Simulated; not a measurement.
# LiMnO4: a trial structure relaxed

Aim: relax LiMnO4 from this start, zircon type (I4_1/amd, No. 141), and see where it ends.

Computed with an electronic-structure code (DFT PBE, scalar-relativistic, plane waves, PAW, unless a step's input says otherwise).

## 1. The system as given

The structure is tetragonal, space group I4_1/amd (No. 141). The conventional cell has a = 7.028 Å, b = 7.028 Å, c = 6.364 Å, α = 90.00°, β = 90.00°, γ = 90.00°. Li (site symmetry -4m2) has 8 O at 2.26 to 2.42 Å in its first shell of neighbours. Around Mn (site symmetry -4m2) lie 4 O at 1.72 Å. O (site symmetry m) has 1 Mn at 1.72 Å and 2 Li at 2.26 to 2.42 Å in its first shell of neighbours.

Structure file:

```cif
data_structure
_symmetry_space_group_name_H-M 'I4_1/amd:1'
_symmetry_Int_Tables_number 141
_cell_length_a 7.0281
_cell_length_b 7.0281
_cell_length_c 6.3644
_cell_angle_alpha 90.000
_cell_angle_beta 90.000
_cell_angle_gamma 90.000
_cell_volume 314.36
loop_
_atom_site_label
_atom_site_type_symbol
_atom_site_symmetry_multiplicity
_atom_site_Wyckoff_symbol
_atom_site_fract_x
_atom_site_fract_y
_atom_site_fract_z
_atom_site_occupancy
Li1 Li 4 a 0.00000 0.50000 0.25000 1
Mn1 Mn 4 b 0.50000 0.00000 0.25000 1
O1 O 16 h 0.50000 0.31570 0.82110 1
```

## 2. Quick check of gap, pressure and forces

Contents of input.yaml:

```yaml
crystal:
  lattice:
    - [-3.5140331136, 3.5140331136, 3.1822035972]
    - [3.5140331136, -3.5140331136, 3.1822035972]
    - [3.5140331136, 3.5140331136, -3.1822035972]
  atoms:
    - { symbol: Li, position: [0.75, 0.25, 0.5] }
    - { symbol: Li, position: [0.0, 0.0, 0.0] }
    - { symbol: Mn, position: [0.25, 0.75, 0.5], spin: 4.0 }
    - { symbol: Mn, position: [0.5, 0.5, 0.0], spin: 4.0 }
    - { symbol: O, position: [0.1368, 0.3211, 0.8157] }
    - { symbol: O, position: [0.0711, 0.7554, 0.6843] }
    - { symbol: O, position: [0.5054, 0.3211, 0.1843] }
    - { symbol: O, position: [0.0711, 0.3868, 0.3157] }
    - { symbol: O, position: [0.6132, 0.9289, 0.6843] }
    - { symbol: O, position: [0.6789, 0.8632, 0.1843] }
    - { symbol: O, position: [0.2446, 0.9289, 0.3157] }
    - { symbol: O, position: [0.6789, 0.4946, 0.8157] }
basis:
  ecutwfc: 420
kpoints:
  mp_grid: { grid: [4, 4, 4] }
hamiltonian:
  xc: pbe
scf:
  occupations: { method: gaussian, width: 0.1 }
  lower_state_search: "off"
output:
  forces: true
  stress: true
  eigenvalues: true
  populations: true
magnetization:
  spin_polarized: true
```

Started as:

```bash
dft run input.yaml --threads 1 --pin off --max-ram 2560MiB --backend cpu --events-out ev --progress --plain --runs-dir out
```

The program printed (excerpt; [...] marks lines left out):

```text
Warning: RAYON_NUM_THREADS=1 ignored (pool sized by the plan → 1); use --threads N
[...]
Pseudopotentials: kind: paw
Pseudopotential: Li, paw, valence charge 3, recommended cutoff 420 eV (normal), Li.paw
Pseudopotential: Mn, paw, valence charge 15, recommended cutoff 420 eV (normal), Mn.paw
Pseudopotential: O, paw, valence charge 6, recommended cutoff 420 eV (normal), O.paw
Functional definition: PBE
[...]
Crystal: 12 atoms, lattice volume = 157.181 Å³
Basis set: ecut = 420 eV, 3063 PW (Γ), exchange–correlation on 80×80×80 points (8 copies of the dense FFT grid, shifted against one another)
Bands: 58, of which v1, the nominal top of the filled ones, is band 42 counted from 1 (41 counted from 0)
Symmetry: 16 space group operations
Space group: I41/amd (ITA 141), of the structure as read, at distance tolerance 5.4e-5 Å
[...]
WARN: the starting moments were not kept: the SCF closed with an absolute magnetisation of 6.8e-6 μB, where they sum to 8 μB in size (2 sites). That is at most 0.1 of that sum. Measured as dr2_m measures the in/out step, that magnetisation stands 6.8e-12 eV from none, at or under the [...]
  atom   6  O     -2.01180840     0.00000000     3.02912827
  atom   7  O      0.00000000    -2.01180840     3.02912827
  atom   8  O      2.01180840     0.00000000     3.02912827
[...]
--- Stress (GPa, compression-positive) ---
      -11.117649      -0.000000      -0.000000
       -0.000000     -11.117649      -0.000000
       -0.000000       0.000000     -27.104461
  P = ⅓ Tr σ = -16.4466 GPa (-164.466 kbar)
--- Band table (eV; the first three rows and the last of 26) ---
[...]
--- Löwdin populations: 12 sites ---
  site symbol       q [e]    m [muB]
     0     Li      2.2578     0.0000
     1     Li      2.2578     0.0000
     2     Mn     13.7742    -0.0000
     3     Mn     13.7742    -0.0000
     4      O      6.4511     0.0000
     5      O      6.4511     0.0000
     6      O      6.4511     0.0000
     7      O      6.4511     0.0000
     8      O      6.4511     0.0000
     9      O      6.4511     0.0000
    10      O      6.4511     0.0000
    11      O      6.4511     0.0000
  spilling = 0.003895 (of n_electrons = 84.000000)
```

Wall time 24 s (1 thread of Arm Neoverse V2, shared host); peak memory 0.52 GiB.

Per atom:

```csv
atom,Löwdin electrons
Li1,2.26
Li2,2.26
Mn3,13.77
Mn4,13.77
O5,6.45
O6,6.45
O7,6.45
O8,6.45
O9,6.45
O10,6.45
O11,6.45
O12,6.45
```

The Löwdin counts miss 0.33 of the 84 electrons, which the atomic orbitals do not span, so they are no charges.

The probe gives pressure -16.4 GPa, largest force 3.64 eV/Å, gap on this mesh 0.88 eV. Stress or forces are large, so a loose relaxation on a coarse mesh comes first.

(Part 1 of 3 ends here.)
